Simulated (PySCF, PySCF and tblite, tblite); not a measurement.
# methyl 3,3-dimethylacrylate (C₆H₁₀O₂): a path driven as rotation about a bond, and NMR exchange

How fast is rotation about a bond in methyl 3,3-dimethylacrylate (C₆H₁₀O₂) (`COC(=O)C=C(C)C`), and when do the exchanging lines merge?

Programs: PySCF 2.14.0 with density-fitted response routines of our own, and tblite 0.8.0. All values are computed, except where a source is named. Atoms count from 0 throughout.

## (1) The molecule as given

18 atoms, charge 0, multiplicity 1; geometry from: force field or distance geometry start.

Bonds of the start (Å): C0–H10 1.09, C0–H8 1.09, C0–H9 1.10, C0–O1 1.44, C2–C4 1.49, C2–O3 1.23, C4–C5 1.36, C4–H11 1.08, C5–C6 1.51, C5–C7 1.50, C6–H12 1.08, C6–H13 1.09, C6–H14 1.09, C7–H15 1.10, C7–H16 1.10, C7–H17 1.09, O1–C2 1.34.

## (2) GFN2-xTB relaxation, start minimum

The job: settings as JSON, then the geometry in Å.

```
{"job": {"xc": "GFN2-xTB", "basis": "xTB", "kind": "relax"}, "charge": 0, "multiplicity": 1}
C      3.461800    -0.118500     0.526600
O      2.108800    -0.456900     0.870800
C      1.179600     0.185500     0.153400
O      1.380300     1.013400    -0.737200
C     -0.157500    -0.269200     0.639700
C     -1.351700    -0.051700     0.035800
C     -1.561400     0.658100    -1.276300
C     -2.609100    -0.534500     0.692800
H      4.135700    -0.694900     1.165000
H      3.629700     0.948200     0.708900
H      3.651500    -0.377200    -0.518200
H     -0.120700    -0.815200     1.573600
H     -0.661300     0.753500    -1.862800
H     -1.968800     1.653700    -1.101200
H     -2.278600     0.103800    -1.885900
H     -3.123900    -1.260900     0.052300
H     -3.292900     0.303800     0.874000
H     -2.430300    -1.034800     1.650100
```

On the command line:

```bash
> OMP_NUM_THREADS=1 python ens_run.py task.json out
```

This one command runs the whole study; its stages follow in the order run.

Log:

```text
step      E/eV     max force
  0    -709.26311    2.010
  1    -709.32001    1.774
  2    -709.34505    0.352
  3    -709.35396    0.352
  4    -709.36288    0.211
  5    -709.36779    0.177
  6    -709.37165    0.137
  7    -709.37312    0.103
  8    -709.37450    0.113
  9    -709.37545    0.079
 10    -709.37636    0.078
 11    -709.37724    0.083
 12    -709.37827    0.091
 13    -709.37943    0.084
 14    -709.38071    0.083
 15    -709.38190    0.071
 16    -709.38277    0.067
 17    -709.38334    0.074
 18    -709.38382    0.067
 19    -709.38436    0.052
 20    -709.38493    0.062
 21    -709.38546    0.056
 22    -709.38594    0.057
 23    -709.38647    0.063
 24    -709.38703    0.061
 25    -709.38751    0.056
 26    -709.38784    0.040
 27    -709.38810    0.038
 28    -709.38839    0.041
 29    -709.38868    0.045
 30    -709.38894    0.042
 31    -709.38914    0.036
 32    -709.38934    0.034
 33    -709.38951    0.032
 34    -709.38963    0.026
 35    -709.38972    0.024
 36    -709.38980    0.022
 37    -709.38988    0.023
 38    -709.38995    0.017
 39    -709.38999    0.017
 40    -709.39002    0.016
 41    -709.39007    0.021
 42    -709.39015    0.030
 43    -709.39025    0.032
 44    -709.39036    0.026
 45    -709.39048    0.025
 46    -709.39058    0.029
 47    -709.39065    0.024
 48    -709.39071    0.018
 49    -709.39077    0.022
 50    -709.39084    0.027
 51    -709.39091    0.027
 52    -709.39098    0.027
 53    -709.39105    0.021
 54    -709.39112    0.024
 55    -709.39119    0.023
 56    -709.39125    0.017
 57    -709.39129    0.016
 58    -709.39133    0.021
 59    -709.39139    0.025
 60    -709.39144    0.021
 61    -709.39148    0.015
 62    -709.39151    0.014
 63    -709.39153    0.013
 64    -709.39155    0.011
 65    -709.39156    0.009
 66    -709.39158    0.009
 67    -709.39159    0.009
 68    -709.39159    0.007
 69    -709.39160    0.005
 70    -709.39161    0.005
 71    -709.39161    0.007
 72    -709.39162    0.008
 73    -709.39163    0.007
 74    -709.39164    0.010
 75    -709.39166    0.014
 76    -709.39169    0.019
 77    -709.39174    0.020
 78    -709.39178    0.014
 79    -709.39181    0.010
 80    -709.39182    0.009
 81    -709.39184    0.009
 82    -709.39185    0.008
 83    -709.39185    0.005
 84    -709.39185    0.005
 85    -709.39186    0.006
 86    -709.39186    0.007
 87    -709.39187    0.009
 88    -709.39188    0.008
 89    -709.39189    0.007
 90    -709.39190    0.008
 91    -709.39191    0.008
 92    -709.39192    0.011
 93    -709.39194    0.011
 94    -709.39195    0.009
 95    -709.39197    0.008
 96    -709.39198    0.010
 97    -709.39200    0.013
 98    -709.39202    0.013
 99    -709.39205    0.014
100    -709.39208    0.016
101    -709.39212    0.016
102    -709.39218    0.019
103    -709.39224    0.019
104    -709.39230    0.016
105    -709.39232    0.014
106    -709.39236    0.016
107    -709.39238    0.013
108    -709.39246    0.011
109    -709.39248    0.012
110    -709.39251    0.012
111    -709.39254    0.010
112    -709.39257    0.010
113    -709.39255    0.028
114    -709.39260    0.012
115    -709.39260    0.011
116    -709.39263    0.007
117    -709.39264    0.007
118    -709.39265    0.006
119    -709.39265    0.004
120    -709.39265    0.002
```

Relaxing gained 0.130 eV and moved the atoms by 0.16 Å on average (rms).

## (3) Relaxed scan, rotation

The job: settings as JSON, then the geometry in Å.

```
{"job": {"xc": "GFN2-xTB", "basis": "xTB", "coordinate": [["t", [3, 2, 1, 0], 0.5], ["t", [4, 2, 1, 0], 0.5]], "kind": "drive"}, "charge": 0, "multiplicity": 1}
C      3.445300    -0.084494     0.534743
O      2.113154    -0.389270     0.908888
C      1.147472     0.079322     0.089061
O      1.403011     0.721593    -0.903357
C     -0.165671    -0.315964     0.601890
C     -1.355913    -0.051650     0.049104
C     -1.546088     0.720821    -1.212311
C     -2.617433    -0.537365     0.690511
H      4.083581    -0.510017     1.304868
H      3.585547     0.997086     0.473145
H      3.676275    -0.521327    -0.439500
H     -0.108343    -0.882767     1.520476
H     -0.594005     0.984072    -1.658917
H     -2.104057     1.632932    -1.002024
H     -2.130840     0.135255    -1.920601
H     -3.130229    -1.228000     0.021689
H     -3.290232     0.299495     0.872644
H     -2.420288    -1.043405     1.631375
```

Log:

```text
point  coordinate     E/eV
  0    104.200     -709.35370
  1    118.700     -709.24681
  2    133.500     -709.09599
  3    148.700     -708.97713
  4    164.100     -708.86265
  5    179.700     -708.80822
  6    195.200     -708.81735
  7    210.400     -708.86468
  8    225.300     -708.91608
  9    240.100     -708.96012
 10    255.100     -709.04322
 11    269.700     -709.04458
```

The highest point is number 5, 12.6 kcal/mol above the first.

## (4) Nudged elastic band, leg 1

The job, as its differences from that of step 3:

```diff
@@ -1,2 +1,2 @@
-{"job": {"xc": "GFN2-xTB", "basis": "xTB", "coordinate": [["t", [3, 2, 1, 0], 0.5], ["t", [4, 2, 1, 0], 0.5]], "kind": "drive"}, "charge": 0, "multiplicity": 1}
+{"job": {"xc": "GFN2-xTB", "basis": "xTB", "kind": "neb"}, "charge": 0, "multiplicity": 1}
 C      3.445300    -0.084494     0.534743
```

Log:

```text
image   E - E0 / eV
  0       0.0000
  1       0.0699
  2       0.3108
  3       0.5878
  4       0.4088
  5       0.3458
  6       0.3296
```

The highest point is number 3, 13.6 kcal/mol above the first.

## (5) Saddle search, leg 1

The job: settings as JSON, then the geometry in Å.

```
{"job": {"xc": "GFN2-xTB", "basis": "xTB", "kind": "saddle"}, "charge": 0, "multiplicity": 1}
C      3.046995     0.051482     0.772921
O      2.372682    -0.891513    -0.031936
C      1.233350    -0.403948    -0.661105
O      1.289142    -0.048281    -1.808457
C      0.051228    -0.463036     0.194654
C     -1.188389    -0.050592    -0.116043
C     -1.554305     0.635808    -1.386819
C     -2.322024    -0.258689     0.836408
H      3.868200    -0.484863     1.244644
H      2.387891     0.468312     1.543576
H      3.446251     0.868627     0.162418
H      0.228089    -0.931120     1.154205
H     -0.712834     0.685029    -2.068233
H     -1.897655     1.646945    -1.166565
H     -2.377783     0.110533    -1.868420
H     -3.059151    -0.920026     0.381095
H     -2.821118     0.686381     1.045938
H     -1.990570    -0.701049     1.771719
```

Log:

```text
step      E/eV     max force
  0    -708.80488   0.0306
  1    -708.80677   0.1264
  2    -708.80602   0.0366
  3    -708.80675   0.0266
  4    -708.80707   0.0449
  5    -708.80723   0.0455
  6    -708.80765   0.0423
  7    -708.80775   0.1091
  8    -708.80794   0.0272
  9    -708.80829   0.0519
 10    -708.80870   0.0239
 11    -708.80913   0.0601
 12    -708.80895   0.0103
 13    -708.80921   0.0283
 14    -708.80905   0.0058
 15    -708.80922   0.0062
 16    -708.80938   0.0070
 17    -708.80954   0.0118
 18    -708.80969   0.0127
 19    -708.80985   0.0127
 20    -708.81005   0.0205
 21    -708.81025   0.0145
 22    -708.81049   0.0367
 23    -708.81037   0.0066
 24    -708.81052   0.0125
 25    -708.81067   0.0144
 26    -708.81083   0.0094
 27    -708.81104   0.0224
 28    -708.81127   0.0273
 29    -708.81150   0.0284
 30    -708.81175   0.0284
 31    -708.81202   0.0183
 32    -708.81235   0.0421
 33    -708.81218   0.0083
 34    -708.81239   0.0141
 35    -708.81260   0.0171
 36    -708.81282   0.0112
 37    -708.81312   0.0257
 38    -708.81343   0.0312
 39    -708.81375   0.0293
 40    -708.81412   0.0473
 41    -708.81453   0.0372
 42    -708.81479   0.0587
 43    -708.81497   0.0168
 44    -708.81465   0.1237
 45    -708.81515   0.0192
 46    -708.81532   0.0154
 47    -708.81534   0.0330
 48    -708.81538   0.0030
lowest wavenumbers (cm-1): -130.4 41.5 93.7 129.3 152.8 160.0
```

Point group C1; 1 imaginary mode, 130i cm⁻¹, carried by C0, O1, O3, H10. Steps downhill from it reached both ends.

## (6) Shieldings, start: PBE0/pcSseg-1

The job: settings as JSON, then the geometry in Å.

```
{"job": {"kind": "nmr", "xc": "PBE0", "basis": "pcSseg-1", "pop": false}, "charge": 0, "multiplicity": 1}
C      3.445300    -0.084494     0.534743
O      2.113154    -0.389270     0.908888
C      1.147472     0.079322     0.089061
O      1.403011     0.721593    -0.903357
C     -0.165671    -0.315964     0.601890
C     -1.355913    -0.051650     0.049104
C     -1.546088     0.720821    -1.212311
C     -2.617433    -0.537365     0.690511
H      4.083581    -0.510017     1.304868
H      3.585547     0.997086     0.473145
H      3.676275    -0.521327    -0.439500
H     -0.108343    -0.882767     1.520476
H     -0.594005     0.984072    -1.658917
H     -2.104057     1.632932    -1.002024
H     -2.130840     0.135255    -1.920601
H     -3.130229    -1.228000     0.021689
H     -3.290232     0.299495     0.872644
H     -2.420288    -1.043405     1.631375
```

Log:

```text
coarse grid: 14888 points
cycle   1  E = -384.3973487486  dE =  1.149e+00  |g| = 8.923e-01  |ddm| = 3.748e+00
cycle   2  E = -384.1050411674  dE =  2.923e-01  |g| = 1.542e+00  |ddm| = 1.869e+00
cycle   3  E = -384.5347112585  dE = -4.297e-01  |g| = 2.893e-01  |ddm| = 1.382e+00
cycle   4  E = -384.5503835578  dE = -1.567e-02  |g| = 8.015e-02  |ddm| = 2.495e-01
cycle   5  E = -384.5513056126  dE = -9.221e-04  |g| = 2.875e-02  |ddm| = 5.911e-02
cycle   6  E = -384.5514885417  dE = -1.829e-04  |g| = 4.716e-03  |ddm| = 2.827e-02
cycle   7  E = -384.5514927810  dE = -4.239e-06  |g| = 2.076e-03  |ddm| = 5.576e-03
final grid: 143384 points
cycle   8  E = -384.6200957266  dE = -2.370e-05  |g| = 1.439e-02  |ddm| = 3.023e-02
cycle   9  E = -384.6200373818  dE =  5.834e-05  |g| = 2.227e-02  |ddm| = 2.731e-02
cycle  10  E = -384.6201373921  dE = -1.000e-04  |g| = 2.251e-03  |ddm| = 1.772e-02
cycle  11  E = -384.6201383994  dE = -1.007e-06  |g| = 4.471e-04  |ddm| = 1.657e-03
cycle  12  E = -384.6201384298  dE = -3.041e-08  |g| = 1.825e-04  |ddm| = 4.035e-04
cycle  13  E = -384.6201384356  dE = -5.765e-09  |g| = 5.625e-05  |ddm| = 1.597e-04
cycle  14  E = -384.6201384362  dE = -6.721e-10  |g| = 1.384e-05  |ddm| = 5.061e-05
converged SCF energy = -384.6201384362

GIAO shielding tensors (ppm)
atom      isotropic    diamagn.    paramagn.     s11        s22        s33       span
  0 C      133.898     241.960    -108.062    105.195    119.501    176.997     71.802
  1 O      136.512     401.749    -265.237    -44.265    211.133    242.670    286.935
  2 C       12.636     253.190    -240.554    -79.752     45.971     71.689    151.441
  3 O      -74.224     405.681    -479.905   -326.777   -221.489    325.594    652.371
  4 C       65.196     256.396    -191.199    -27.319     93.547    129.361    156.680
  5 C       17.504     261.951    -244.447   -100.015    -10.678    163.204    263.219
  6 C      166.659     248.574     -81.915    143.630    171.570    184.777     41.147
  7 C      156.767     247.291     -90.523    139.240    143.703    187.358     48.118
  8 H       28.026      27.069       0.956     24.298     26.488     33.291      8.994
  9 H       27.724      28.056      -0.332     24.013     25.739     33.419      9.406
 10 H       27.806      28.157      -0.351     24.042     25.764     33.612      9.570
 11 H       25.813      35.221      -9.408     22.555     23.814     31.071      8.516
 12 H       26.778      31.655      -4.877     19.492     27.178     33.663     14.172
 13 H       30.274      29.763       0.511     26.752     28.134     35.937      9.185
 14 H       30.335      29.869       0.466     26.587     28.618     35.800      9.213
 15 H       29.704      28.661       1.043     26.409     27.913     34.791      8.382
 16 H       29.748      28.563       1.185     26.237     28.279     34.729      8.492
 17 H       29.806      30.406      -0.601     25.655     28.981     34.781      9.126
```

Run time: 27 s. Hardware: 1 thread of Arm Neoverse V1, shared host; peak memory 0.84 GiB.

In short: HOMO -7.50 eV, LUMO -0.99 eV; dipole 1.57 D.

## (7) Shieldings, saddle of leg 1: PBE0/pcSseg-1

The job: settings as JSON, then the geometry in Å.

```
{"job": {"kind": "nmr", "xc": "PBE0", "basis": "pcSseg-1", "pop": false}, "charge": 0, "multiplicity": 1}
C      3.045312     0.106456     0.793372
O      2.378845    -0.790241    -0.068275
C      1.211675    -0.282360    -0.629875
O      1.229608     0.214449    -1.725790
C      0.043401    -0.469120     0.218855
C     -1.204453    -0.094862    -0.111518
C     -1.530165     0.579991    -1.399338
C     -2.351186    -0.340972     0.810809
H      3.912276    -0.428685     1.175990
H      2.402931     0.410986     1.628498
H      3.375199     0.999124     0.251277
H      0.231619    -0.965096     1.160571
H     -1.246647    -0.056544    -2.236057
H     -0.946036     1.492374    -1.507286
H     -2.589055     0.815711    -1.464572
H     -3.098435    -0.956958     0.311170
H     -2.827995     0.604700     1.068078
H     -2.036893    -0.838953     1.724091
```

Log:

```text
coarse grid: 14888 points
cycle   1  E = -384.3597044082  dE =  1.139e+00  |g| = 9.288e-01  |ddm| = 3.734e+00
cycle   2  E = -384.0053710731  dE =  3.543e-01  |g| = 1.658e+00  |ddm| = 2.104e+00
cycle   3  E = -384.5129383233  dE = -5.076e-01  |g| = 2.730e-01  |ddm| = 1.534e+00
cycle   4  E = -384.5273440547  dE = -1.441e-02  |g| = 8.096e-02  |ddm| = 2.685e-01
cycle   5  E = -384.5282898560  dE = -9.458e-04  |g| = 2.821e-02  |ddm| = 6.903e-02
cycle   6  E = -384.5284584431  dE = -1.686e-04  |g| = 5.006e-03  |ddm| = 2.904e-02
cycle   7  E = -384.5284631550  dE = -4.712e-06  |g| = 1.655e-03  |ddm| = 4.937e-03
final grid: 143384 points
cycle   8  E = -384.5982378420  dE = -2.929e-05  |g| = 1.521e-02  |ddm| = 3.767e-02
cycle   9  E = -384.5981557500  dE =  8.209e-05  |g| = 2.555e-02  |ddm| = 3.091e-02
cycle  10  E = -384.5982827322  dE = -1.270e-04  |g| = 3.383e-03  |ddm| = 2.064e-02
cycle  11  E = -384.5982848286  dE = -2.096e-06  |g| = 5.483e-04  |ddm| = 2.447e-03
cycle  12  E = -384.5982848815  dE = -5.291e-08  |g| = 1.689e-04  |ddm| = 6.455e-04
cycle  13  E = -384.5982848870  dE = -5.523e-09  |g| = 5.120e-05  |ddm| = 1.528e-04
cycle  14  E = -384.5982848875  dE = -5.292e-10  |g| = 1.889e-05  |ddm| = 5.428e-05
converged SCF energy = -384.5982848875

GIAO shielding tensors (ppm)
atom      isotropic    diamagn.    paramagn.     s11        s22        s33       span
  0 C      128.689     244.445    -115.756     98.106    106.382    181.579     83.473
  1 O      187.526     403.596    -216.070     99.784    146.944    315.849    216.065
  2 C        7.302     251.244    -243.942    -93.234     49.492     65.648    158.882
  3 O     -179.437     406.016    -585.453   -518.426   -314.785    294.900    813.326
  4 C       65.587     259.080    -193.493    -29.456     97.481    128.737    158.194
  5 C        8.982     262.848    -253.866   -113.445    -24.018    164.407    277.852
  6 C      160.802     247.089     -86.287    146.546    159.226    176.634     30.088
  7 C      155.619     247.999     -92.380    136.996    145.111    184.749     47.753
  8 H       27.678      27.431       0.248     24.515     25.374     33.145      8.631
  9 H       28.058      30.833      -2.774     24.248     27.153     32.773      8.525
 10 H       27.922      28.594      -0.672     24.121     26.099     33.546      9.425
 11 H       25.741      35.718      -9.977     22.702     23.577     30.944      8.242
 12 H       28.852      29.980      -1.127     24.608     28.084     33.865      9.257
 13 H       28.935      30.865      -1.930     24.770     28.334     33.700      8.930
 14 H       30.068      29.725       0.343     25.675     30.118     34.410      8.735
 15 H       29.476      28.579       0.896     26.009     27.869     34.549      8.539
 16 H       29.497      29.348       0.149     26.151     27.844     34.497      8.345
 17 H       29.726      30.797      -1.072     25.530     28.999     34.647      9.117
```

It took 34 s on 1 thread of Arm Neoverse V1, shared host; peak memory 0.82 GiB.

In short: HOMO -7.57 eV, LUMO -1.38 eV; dipole 3.61 D.

The fields below are evaluated on a grid from the run's orbitals.

Frontier orbitals at PBE0/pcSseg-1, with the share of their density that lies nearest to each atom:

```csv
orbital,energy (eV),lies on
HOMO,-7.57,C4 26 %; O3 22 %; C5 17 %
LUMO,-1.38,C5 31 %; C2 21 %; O3 16 %
```

ELF in a plane through or near 8 of the atoms.

Ten even steps from ' ' (0.00) to '@' (1.00):
```
                                                        
                                                        
                                                        
                                **##++                  
                        ....  ..@@@@@@--                
                      ..@@%%  ..@@@@@@--..              
        ##%%++        ==@@@@**  ##@@####%%**..          
      ++@@@@@@--..    ::@@@@**  --++::@@@@@@==          
      %%@@@@@@++--::..  %%**++++**%%++@@@@@@==          
      ++@@@@@@==%%##==::##::--%%..**==--++--            
      ..++++====##**##--@@%%**##--**::                  
              ..====++--::--  ::##**==++++..            
                ..  --####==  ..******##%%==            
                  ..****++%%..::@@@@##++##--            
                  **%%%%%%%%....@@@@##....              
                  ==**####**    **##==                  
                    ..::....                            
                                                        
                                                        
                                                        
```
The map spans 13.3 Å across and 9.6 Å up, centred on the molecule. Atoms in the plane (x, y in Å): C2 (-1.1, -0.7), O3 (-1.0, -1.9), C4 (-0.1, 0.4), C5 (1.2, 0.1), H8 (-4.0, 0.7), H11 (-0.4, 1.4), H15 (3.0, 1.0), H17 (1.8, 2.2).

log10 of the density (e/Å³) in the same plane.

Ten even steps from ' ' (-4.0) to '@' (1.0):
```
                                                        
                                                        
                              ..::::::....              
                        ....::::======--::..            
          ............::------==******++--::..          
      ..::::------::----++++==++**####**++--::..        
    ..::==++++========++####**++####%%##**++--::        
    ::--++********++++++##%%##**####%%%%##++==::        
    ::==**########******##%%%%####%%%%%%##++==::        
    ::==**####%%%%%%####%%@@%%%%%%%%##****==--::        
    ..--++****##%%%%%%%%%%%%%%%%%%##**++==--::..        
    ..::--==++**######@@%%##****######**++==::..        
      ..::--==++++**##%%%%##++**##%%##**++==::..        
        ..::----==**##@@@@%%****%%%%##**++==::..        
            ..::--++##%%%%##++++####**++==--..          
              ..::++**####**====++++++==--::            
                ..--========----------::..              
                  ..::::::::......::....                
                                                        
                                                        
```
The map spans 13.3 Å across and 9.6 Å up, centred on the molecule. Atoms in the plane (x, y in Å): C2 (-1.1, -0.7), O3 (-1.0, -1.9), C4 (-0.1, 0.4), C5 (1.2, 0.1), H8 (-4.0, 0.7), H11 (-0.4, 1.4), H15 (3.0, 1.0), H17 (1.8, 2.2).

On the surface of density 0.002 e/bohr³ the electrostatic potential runs from -1.80 V near O3 to 0.95 V near H16.

(Continued in part 2 of 2.)
